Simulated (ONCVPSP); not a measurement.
# Promethium: generating and testing an ONCV potential

Do these settings give a usable potential? It is generated, then checked for transferability, scattering, ghosts and hardness.

The numbers are computed with ONCVPSP 4.0.1 (LDA (Perdew-Wang 92), scalar-relativistic, spin-unpolarised reference atom).

**1. Settings**

Typed settings, in words:

* element: promethium (Pm, Z = 61)
* type: optimised norm-conserving Vanderbilt (ONCV)
* frozen core: [Kr] 4d10
* valence charge: 15
* reference configuration: 4f5 5s2 5p6 6s1.75 (charge +0.25)
* partial waves: 5s+6s: rc 1.95 bohr, ncon 4, nbas 9, qcut 4.8 1/bohr, 2 projectors; 5p: rc 2.10 bohr, ncon 4, nbas 8, qcut 5.1 1/bohr, 3 projectors, debl 1 Ha; d scattering state at 0.37 Ha: rc 1.80 bohr, ncon 3, nbas 8, qcut 5.1 1/bohr, 2 projectors, debl 1.6 Ha; 4f: rc 1.65 bohr, ncon 4, nbas 8, qcut 9.5 1/bohr, 2 projectors, debl 3.7 Ha
* local potential: polynomial inside 1.20 bohr (lpopt 5, dvloc0 1 Ha)
* core correction: Teter function fitted to the true core (icmod 2), fcfact 0.3

An earlier all-electron run gives the scale for the radii.

All-electron outer shells of the reference configuration (LDA (PZ), scalar-relativistic, ld1.x):

```
shell  level (eV)  outermost node (bohr)  outermost maximum (bohr)
   5s      -43.41                   0.70                      1.29
   5p      -24.17                   0.75                      1.46
   6s       -4.84                   1.73                      3.63
   4f       -3.75                      –                      0.64
   5d       -3.24                   0.86                      2.20
   6p       -2.24                   2.09                      4.78
```

**2. Generating the potential**

Contents of Pm.dat:

```
# ATOM AND REFERENCE CONFIGURATION
# atsym  z   nc   nv     iexc    psfile
  Pm 61.00    9    4  -001012      upf
#
#   n    l    f
    1    0    2.00
    2    0    2.00
    2    1    6.00
    3    0    2.00
    3    1    6.00
    3    2   10.00
    4    0    2.00
    4    1    6.00
    4    2   10.00
    4    3    5.00
    5    0    2.00
    5    1    6.00
    6    0    1.75
#
# PSEUDOPOTENTIAL AND OPTIMIZATION
# lmax
    3
#
#   l,   rc,      ep,       ncon, nbas, qcut
    0    1.95    0.00    4    9    4.80
    1    2.10    0.00    4    8    5.10
    2    1.80    0.37    3    8    5.10
    3    1.65    0.00    4    8    9.50
#
# LOCAL POTENTIAL
# lloc, lpopt,  rc(5),   dvloc0
    4    5    1.20    1.00
#
# VANDERBILT-KLEINMAN-BYLANDER PROJECTORs
# l, nproj, debl
    0    2    3.80
    1    3    1.00
    2    2    1.60
    3    2    3.70
#
# MODEL CORE CHARGE
# icmod, fcfact, rcfact
    2    0.30    0.65
#
# LOG DERIVATIVE ANALYSIS
# epsh1, epsh2, depsh
   -3.00    5.00    0.02
#
# OUTPUT GRID
# rlmax, drl
    6.00    0.01
#
# TEST CONFIGURATIONS
# ncnf
    4
# nvcnf
#   n    l    f
    4
    4    3    5.00
    5    0    2.00
    5    1    6.00
    6    0    2.00
#
    4
    4    3    5.00
    5    0    2.00
    5    1    6.00
    6    0    1.00
#
    4
    4    3    5.00
    5    0    2.00
    5    1    6.00
    6    0    0.00
#
    4
    4    3    5.00
    5    0    2.00
    5    1    5.00
    6    0    2.00
#
```

On the command line:

```console
$ oncvpsp.x < Pm.dat > Pm.out
```

What the program wrote to Pm.out (without the consistency checks and plot data):

```text
ONCVPSP  (Optimized Norm-Conservinng Vanderbilt PSeudopotential)
scalar-relativistic version 4.0.1

#   n    l    f        energy (Ha)
    1    0    2.00    -1.6530432E+03
    2    0    2.00    -2.6884600E+02
    2    1    6.00    -2.4020207E+02
    3    0    2.00    -5.8646725E+01
    3    1    6.00    -4.9652414E+01
    3    2   10.00    -3.7295596E+01
    4    0    2.00    -1.1684119E+01
    4    1    6.00    -8.7305920E+00
    4    2   10.00    -4.5586302E+00
    4    3    5.00    -1.3802247E-01
    5    0    2.00    -1.5955419E+00
    5    1    6.00    -8.8854905E-01
    6    0    1.75    -1.7787120E-01

Reference configufation results
  iterations    34
  all-electron total energy (Ha)   -1.00134774D+04

Begin loop to  construct optimized pseudo wave functions
and semi-local pseudopoentials for all angular momenta

Calculating optimized projector #   1

 for l=   0

    Fraction of norm inside rc  0.861620
    Optimizing pswf for qcut=   4.80 a_B^-1,  ecut=  11.50 Ha
    Residual kinetic energy error=  3.47D-04 Ha

    Energy error per electron        Cutoff
         Ha          eV             Ha
         0.01000     0.27211        7.72
         0.00100     0.02721       10.40
         0.00010     0.00272       32.63
         0.00001     0.00027       62.96

Calculating optimized projector #   2

 for l=   0

    Fraction of norm inside rc  0.043687
    Optimizing pswf for qcut=   4.80 a_B^-1,  ecut=  11.50 Ha
    Residual kinetic energy error=  1.18D-04 Ha

    Energy error per electron        Cutoff
         Ha          eV             Ha
         0.01000     0.27211        5.35
         0.00100     0.02721        9.06
         0.00010     0.00272       11.92
         0.00001     0.00027       29.12

   Wellstate for l =  1  n =  6
     eigenvalue =   0.1115
     asymptotic potential =   0.6115
     half-point radius =  5.0349

   Wellstate for l =  1  n =  7
     eigenvalue =   1.1115
     asymptotic potential =   1.6115
     half-point radius =  4.6436

Calculating optimized projector #   1

 for l=   1

    Fraction of norm inside rc  0.779212
    Optimizing pswf for qcut=   5.10 a_B^-1,  ecut=  13.01 Ha
    Residual kinetic energy error=  8.46D-05 Ha

    Energy error per electron        Cutoff
         Ha          eV             Ha
         0.01000     0.27211        4.30
         0.00100     0.02721        9.14
         0.00010     0.00272       12.99
         0.00001     0.00027       42.67

Calculating optimized projector #   2

 for l=   1

    Fraction of norm inside rc  0.094011
    Optimizing pswf for qcut=   5.10 a_B^-1,  ecut=  13.01 Ha
    Residual kinetic energy error=  6.50D-05 Ha

    Energy error per electron        Cutoff
         Ha          eV             Ha
         0.01000     0.27211        3.90
         0.00100     0.02721        8.20
         0.00010     0.00272       12.42
         0.00001     0.00027       22.82

Calculating optimized projector #   3

 for l=   1

    Fraction of norm inside rc  0.090621
    Optimizing pswf for qcut=   5.10 a_B^-1,  ecut=  13.01 Ha
    Residual kinetic energy error=  2.53D-04 Ha

    Energy error per electron        Cutoff
         Ha          eV             Ha
         0.01000     0.27211        4.59
         0.00100     0.02721       10.72
         0.00010     0.00272       14.54
         0.00001     0.00027       29.97

WARNING wellstate: moderately localized bound state found for n= 5 l=  2
WARNING scattering state with energy  0.05000000
WARNING will be used for the first projector

   Wellstate for l =  2  n =  6
     eigenvalue =   0.0500
     asymptotic potential =   0.5500
     half-point radius = 17.7160

   Wellstate for l =  2  n =  7
     eigenvalue =   1.6500
     asymptotic potential =   2.1500
     half-point radius =  4.6088

Calculating optimized projector #   1

 for l=   2

    Fraction of norm inside rc  0.044365
    Optimizing pswf for qcut=   5.09 a_B^-1,  ecut=  12.96 Ha
    Residual kinetic energy error=  2.25D-06 Ha

    Energy error per electron        Cutoff
         Ha          eV             Ha
         0.01000     0.27211        3.66
         0.00100     0.02721        5.85
         0.00010     0.00272        7.68
         0.00001     0.00027        9.30

Calculating optimized projector #   2

 for l=   2

    Fraction of norm inside rc  0.111832
    Optimizing pswf for qcut=   5.09 a_B^-1,  ecut=  12.96 Ha
    Residual kinetic energy error=  9.37D-05 Ha

    Energy error per electron        Cutoff
         Ha          eV             Ha
         0.01000     0.27211        6.32
         0.00100     0.02721        8.37
         0.00010     0.00272       12.25
         0.00001     0.00027      101.89

   Wellstate for l =  3  n =  7
     eigenvalue =   3.5620
     asymptotic potential =   4.0620
     half-point radius =  3.7206

Calculating optimized projector #   1

 for l=   3

    Fraction of norm inside rc  0.856788
    Optimizing pswf for qcut=   9.49 a_B^-1,  ecut=  45.06 Ha
    Residual kinetic energy error=  2.00D-04 Ha

    Energy error per electron        Cutoff
         Ha          eV             Ha
         0.01000     0.27211       36.89
         0.00100     0.02721       41.61
         0.00010     0.00272       64.34
         0.00001     0.00027      151.89

Calculating optimized projector #   2

 for l=   3

    Fraction of norm inside rc  0.126724
    Optimizing pswf for qcut=   9.49 a_B^-1,  ecut=  45.06 Ha
    Residual kinetic energy error=  2.04D-03 Ha

    Energy error per electron        Cutoff
         Ha          eV             Ha
         0.01000     0.27211       40.26
         0.00100     0.02721       56.68
         0.00010     0.00272      121.70
         0.00001     0.00027      143.76

Construct Vanderbilt / Kleinmman-Bylander projectors

B matrix Hermiticity error, ll=   0
   1   2    1.0809E-04

  Orthonormal projector coefficients  1.1045E+01  1.4406E+00

B matrix Hermiticity error, ll=   1
   1   2    8.5601E-05
   1   3   -1.8077E-04
   2   3    4.5003E-05

  Orthonormal projector coefficients  1.1369E+01  3.4740E+00  7.3066E-01

B matrix Hermiticity error, ll=   2
   1   2    4.4231E-05

  Orthonormal projector coefficients  4.8913E+00  6.0059E-01

B matrix Hermiticity error, ll=   3
   1   2    4.1192E-04

  Orthonormal projector coefficients -9.1800E+00 -3.8066E+00

Model core correction analysis
  based on d2Exc/dn_idn_j

d2excae - all-electron derivatives

   -1.702825D-02   -1.270194D-02   -1.016614D-02   -1.934510D-03
   -1.270171D-02   -2.300643D-02   -2.043081D-02   -1.945805D-03
   -1.016593D-02   -2.043079D-02   -2.067692D-02   -3.552267D-03
   -1.933954D-03   -1.945693D-03   -3.551595D-03   -2.562020D-02

d2excps - pseudofunction derivatives with no core correction

   -4.124561D-02   -2.488795D-02   -1.764867D-02   -2.978781D-03
   -2.488863D-02   -2.564611D-02   -2.204241D-02   -2.205679D-03
   -1.764907D-02   -2.204243D-02   -2.184022D-02   -3.696507D-03
   -2.978337D-03   -2.205590D-03   -3.695838D-03   -2.564749D-02

rms 2nd derivative error    7.950476E-03

amplitude prefactor, scale prefactor
    6.8646    1.2411

d2excps - pseudofunction derivatives with core correction

   -2.578788D-02   -1.769632D-02   -1.362225D-02   -2.322955D-03
   -1.769627D-02   -2.115253D-02   -1.952720D-02   -1.825563D-03
   -1.362215D-02   -1.952712D-02   -2.024407D-02   -3.500104D-03
   -2.322412D-03   -1.825442D-03   -3.499429D-03   -2.561283D-02

rms 2nd derivative error    3.123545E-03

Pseudoatom total energy  -67.320300

Diagnostic tests using Vanderbilt-Kleinman-Bylander pseudopotentials
  1 or more projectors used as specified by nproj input data

   l    rcore       rmatch      e in        delta e   norm test  slope test

   0   1.9564117   2.0158126  -1.5955419  -0.0000028   1.0000826   1.0000852
   0   1.9564117   2.0158126  -0.1778712   0.0000023   1.0000369   1.0000287

   1   2.1020161   2.1658378  -0.8885490  -0.0000021   1.0000883   1.0000977
   1   2.1020161   2.1658378   0.1114509   0.0000020   1.0002135   1.0002135
   1   2.1020161   2.1658378   1.1114510   0.0000189   1.0002505   1.0002505

   2   1.8100331   1.8649896   0.0500000   0.0000272   1.0000707   1.0000707
   2   1.8100331   1.8649896   1.6500000   0.0001580   1.0002719   1.0002719

   3   1.6546906   1.7049306  -0.1380225   0.0000011   1.0001803   1.0001733
   3   1.6546906   1.7049306   3.5619775   0.0000803   1.0001708   1.0001708

 Testing for bound ghosts
   n   l    E NL Schr. Eq   E Basis Diag.   E Cutoff

   1   0       -1.595545       -1.595541     91.39
       0                       -0.746461     91.39  WARNING - GHOST(-)
   2   0       -0.177869       -0.110695     91.39

   2   1       -0.888551       -0.888515     89.54

   3   2       -0.119041       -0.086121    104.68

   4   3       -0.138021       -0.136529    142.09

 Testing for highly-localized positive-energy ghosts
       l    <radius>/rc     E Basis Diag.   E Cutoff

       1        0.705941        8.207118     89.54  WARNING - GHOST(+)

Test configuration 0

   n   l     f        eae           eps        diff
   1   0  2.0000-1653.04317923
   2   0  2.0000 -268.84600287
   2   1  6.0000 -240.20206978
   3   0  2.0000  -58.64672481
   3   1  6.0000  -49.65241449
   3   2 10.0000  -37.29559568
   4   0  2.0000  -11.68411885
   4   1  6.0000   -8.73059196
   4   2 10.0000   -4.55863015
   4   3  5.0000   -0.13802247   -0.13802139    1.09D-06
   5   0  2.0000   -1.59554195   -1.59554475   -2.80D-06
   5   1  6.0000   -0.88854905   -0.88855114   -2.09D-06
   6   0  1.7500   -0.17787120   -0.17786893    2.27D-06

    Total energies and differences
      AE_ref= -1.00134774D+04  AE_tst= -1.00134774D+04  dif=  0.00D+00
      PS_ref= -6.73202995D+01  PS_tst= -6.73202995D+01  dif= -4.06D-12
      PSP excitation error=  4.06D-12

Test configuration 1

   n   l     f        eae           eps        diff
   1   0  2.0000-1652.99123670
   2   0  2.0000 -268.79425961
   2   1  6.0000 -240.15029640
   3   0  2.0000  -58.59526918
   3   1  6.0000  -49.60095225
   3   2 10.0000  -37.24410568
   4   0  2.0000  -11.63253279
   4   1  6.0000   -8.67896143
   4   2 10.0000   -4.50692437
   4   3  5.0000   -0.08620789   -0.08607150    1.36D-04
   5   0  2.0000   -1.54315207   -1.54323323   -8.12D-05
   5   1  6.0000   -0.83625648   -0.83632045   -6.40D-05
   6   0  2.0000   -0.13517303   -0.13518114   -8.11D-06

    Total energies and differences
      AE_ref= -1.00134774D+04  AE_tst= -1.00135166D+04  dif= -3.92D-02
      PS_ref= -6.73202995D+01  PS_tst= -6.73593936D+01  dif= -3.91D-02
      PSP excitation error= -1.41D-04

Test configuration 2

   n   l     f        eae           eps        diff
   1   0  2.0000-1653.21579964
   2   0  2.0000 -269.01773781
   2   1  6.0000 -240.37391287
   3   0  2.0000  -58.81735074
   3   1  6.0000  -49.82306375
   3   2 10.0000  -37.46634959
   4   0  2.0000  -11.85516815
   4   1  6.0000   -8.90179489
   4   2 10.0000   -4.73008699
   4   3  5.0000   -0.30962698   -0.31018401   -5.57D-04
   5   0  2.0000   -1.76902818   -1.76881734    2.11D-04
   5   1  6.0000   -1.06129860   -1.06111907    1.80D-04
   6   0  1.0000   -0.31475461   -0.31471831    3.63D-05

    Total energies and differences
      AE_ref= -1.00134774D+04  AE_tst= -1.00132933D+04  dif=  1.84D-01
      PS_ref= -6.73202995D+01  PS_tst= -6.71362766D+01  dif=  1.84D-01
      PSP excitation error=  9.28D-05

Test configuration 3

   n   l     f        eae           eps        diff
   1   0  2.0000-1653.47768491
   2   0  2.0000 -269.27785717
   2   1  6.0000 -240.63422768
   3   0  2.0000  -59.07536170
   3   1  6.0000  -50.08111662
   3   2 10.0000  -37.72460152
   4   0  2.0000  -12.11387121
   4   1  6.0000   -9.16076463
   4   2 10.0000   -4.98948788
   4   3  5.0000   -0.56881435   -0.57051741   -1.70D-03
   5   0  2.0000   -2.03128956   -2.03080856    4.81D-04
   5   1  6.0000   -1.32128328   -1.32083680    4.46D-04

    Total energies and differences
      AE_ref= -1.00134774D+04  AE_tst= -1.00128839D+04  dif=  5.93D-01
      PS_ref= -6.73202995D+01  PS_tst= -6.67268658D+01  dif=  5.93D-01
      PSP excitation error=  5.29D-05

Test configuration 4

   n   l     f        eae           eps        diff
   1   0  2.0000-1653.40773065
   2   0  2.0000 -269.19993174
   2   1  6.0000 -240.55755163
   3   0  2.0000  -58.98936693
   3   1  6.0000  -49.99534901
   3   2 10.0000  -37.63940914
   4   0  2.0000  -12.02881221
   4   1  6.0000   -9.07634476
   4   2 10.0000   -4.90570904
   4   3  5.0000   -0.47745321   -0.48176526   -4.31D-03
   5   0  2.0000   -1.93056631   -1.93014884    4.17D-04
   5   1  5.0000   -1.20727320   -1.20722029    5.29D-05
   6   0  2.0000   -0.36598110   -0.36586224    1.19D-04

    Total energies and differences
      AE_ref= -1.00134774D+04  AE_tst= -1.00125004D+04  dif=  9.77D-01
      PS_ref= -6.73202995D+01  PS_tst= -6.63427452D+01  dif=  9.78D-01
      PSP excitation error= -5.88D-04
```

Wall time 4.7 s (1 thread, shared host).

The projector energies used in the d channel were 0.050, 1.650 Ha; the program set a typed value aside.

All-electron and pseudo partial waves u(r) = r·R(r), from the program's wave files:

```
r (bohr)    5p AE   5p PS   4f AE   4f PS
   0.105   0.0273  0.0101  0.0630  0.0015
   0.210   0.2830  0.0397  0.3220  0.0222
   0.315  -0.0733  0.0875  0.6198  0.0985
   0.420  -0.3912  0.1515  0.8348  0.2591
   0.525  -0.4433  0.2289  0.9468  0.4982
   0.630  -0.2907  0.3165  0.9793  0.7687
   0.735  -0.0440  0.4104  0.9617  1.0013
   0.840   0.2154  0.5057  0.9165  1.1369
   0.945   0.4438  0.5970  0.8577  1.1516
   1.050   0.6235  0.6794  0.7940  1.0635
   1.155   0.7518  0.7487  0.7302  0.9187
   1.260   0.8334  0.8019  0.6689  0.7683
   1.365   0.8757  0.8375  0.6114  0.6473
   1.470   0.8870  0.8545  0.5583  0.5651
   1.575   0.8749  0.8531  0.5097  0.5099
   1.680   0.8458  0.8343  0.4655  0.4654
   1.785   0.8051  0.8007  0.4254  0.4253
   1.890   0.7570  0.7559  0.3892  0.3891
   1.995   0.7048  0.7047  0.3565  0.3564
   2.100   0.6510  0.6509  0.3269  0.3268
   2.205   0.5973  0.5972  0.3002  0.3001
   2.310   0.5450  0.5449  0.2760  0.2760
   2.415   0.4949  0.4949  0.2542  0.2541
   2.520   0.4477  0.4477  0.2344  0.2344
   2.625   0.4037  0.4036  0.2165  0.2164
   2.730   0.3629  0.3629  0.2002  0.2001
```

Densities times 4π (e/bohr³); a dash where the program caps the true core:

| r (bohr) | pseudo valence | true core | model core |
| --- | --- | --- | --- |
| 0.105 | 0.8555 | – | 73.66 |
| 0.315 | 1.893 | – | 60.59 |
| 0.525 | 6.795 | – | 40.67 |
| 0.735 | 12.49 | 50.05 | 21.91 |
| 0.945 | 11.22 | 12.71 | 9.172 |
| 1.155 | 6.926 | 2.878 | 2.816 |
| 1.365 | 4.314 | 0.639 | 0.5608 |
| 1.575 | 2.882 | 0.1435 | 0.05133 |
| 1.785 | 1.824 | 0.03279 | 5.176e-05 |
| 1.995 | 1.087 | 0.007651 | 0.001597 |
| 2.205 | 0.6398 | 0.001814 | 0.0004529 |
| 2.415 | 0.3842 | 0.000437 | 2.009e-06 |
| 2.625 | 0.2405 | 0.0001065 | 7.223e-05 |

**3. The configuration tests of the same run**

4 tests are set aside: for configurations with 4f electrons this program's all-electron energy can differ from that of ld1.x by tens of meV, so the printed difference can't be read as the potential's error alone.

**4. Does it scatter like the atom?**

Taken from the files of the generation run. The phase is arctan(r·R′/R) of the radial function R, unwrapped, with energies in Ha. A pole is an energy at which the radial function vanishes at the test radius. The pseudo phase is shifted by a multiple of π to meet the all-electron one at the reference energy. Levels narrower than the energy grid can be missing from the poles. Where the grid stepped over a known ghost or core level, its pole and its step of π were put in at the level's energy. The last column is the largest difference on the grid between −0.5 and +0.5 Ha.

| channel | radius (bohr) | reference (Ha) | poles AE | poles PS | window around the reference with phases within 0.05 rad (Ha) | largest difference near zero (rad) |
| --- | --- | --- | --- | --- | --- | --- |
| s | 1.98 | -0.18 | -0.94 | -0.94, -0.75 | above -0.7 | 0.000 |
| p | 2.13 | -0.89 | -0.16 | -0.16 | the whole range | 0.000 |
| d | 1.83 | 0.05 | 2.60 | 2.59 | below 4.4 | 0.001 |
| f | 1.67 | -0.14 | 0.20 | 0.20 | the whole range | 0.001 |

Phases (rad) along the scan:

| E (Ha) | f AE | f PS | d AE | d PS |
| --- | --- | --- | --- | --- |
| -2.98 | 1.267 | 1.268 | 1.256 | 1.249 |
| -2.54 | 1.235 | 1.236 | 1.212 | 1.207 |
| -2.10 | 1.191 | 1.192 | 1.150 | 1.146 |
| -1.66 | 1.123 | 1.124 | 1.055 | 1.052 |
| -1.22 | 0.998 | 1.000 | 0.892 | 0.889 |
| -0.78 | 0.669 | 0.672 | 0.567 | 0.565 |
| -0.34 | -0.622 | -0.621 | -0.075 | -0.076 |
| 0.10 | -1.492 | -1.492 | -0.760 | -0.760 |
| 0.54 | -1.759 | -1.757 | -1.125 | -1.125 |
| 0.98 | -1.951 | -1.947 | -1.308 | -1.308 |
| 1.42 | -2.200 | -2.192 | -1.414 | -1.414 |
| 1.86 | -2.653 | -2.640 | -1.486 | -1.486 |
| 2.30 | -3.401 | -3.390 | -1.540 | -1.540 |
| 2.74 | -3.979 | -3.976 | -1.585 | -1.586 |
| 3.18 | -4.264 | -4.263 | -1.627 | -1.630 |
| 3.62 | -4.415 | -4.415 | -1.670 | -1.678 |
| 4.06 | -4.507 | -4.507 | -1.720 | -1.740 |
| 4.50 | -4.571 | -4.570 | -1.784 | -1.841 |
| 4.94 | -4.619 | -4.617 | -1.881 | -2.085 |

**5. Convergence and ghost test**

From the same output: the cutoffs (Ha) at which the residual kinetic energy of the hardest occupied pseudo-wave falls to 1 and 0.1 mHa per electron are 42 Ha and 64 Ha.

The program's own ghost test: GHOST(-) flagged for s at -20.3 eV; GHOST(+) flagged for p at 223.3 eV.

Cutoff (Ha) at which the first wave of each channel reaches a given error (Ha per electron):

```csv
error,s,p,d,f
1.0e-02,7.7,4.3,3.7,36.9
3.2e-03,9.0,5.6,4.8,39.3
1.0e-03,10.4,9.1,5.8,41.6
3.2e-04,12.2,11.1,6.8,44.1
1.0e-04,32.6,13.0,7.7,64.3
3.2e-05,57.0,26.7,8.5,99.0
1.0e-05,63.0,42.7,9.3,151.9
```

**6. Outcome**

| quantity | value |
| --- | --- |
| cutoffs for 1 and 0.1 mHa per electron, occupied waves | 42 Ha and 64 Ha |
| bound ghosts | s at -20.31 eV |
| GHOST(+) flags | p at 223 eV |
| largest phase difference near zero energy, channels read | 0.001 rad |
| rms error of d²Exc/dn², without and with the model core | 7.95 and 3.12 mHa |
| projector energies reset by the program | d: 0.050, 1.650 Ha |

**Reading.** A bound ghost (s) makes it unfit for use: electrons can fall into a state that the atom doesn't have. By its cutoff, 42 Ha for the looser tolerance, it is hard. At the looser tolerance the 4f wave is the slowest; 5s needs 10 Ha. Near zero energy the phases of the channels with partial waves agree within 0.001 rad. The program also flags highly localised states, GHOST(+) (p). All of this concerns the isolated atom, not yet a solid.
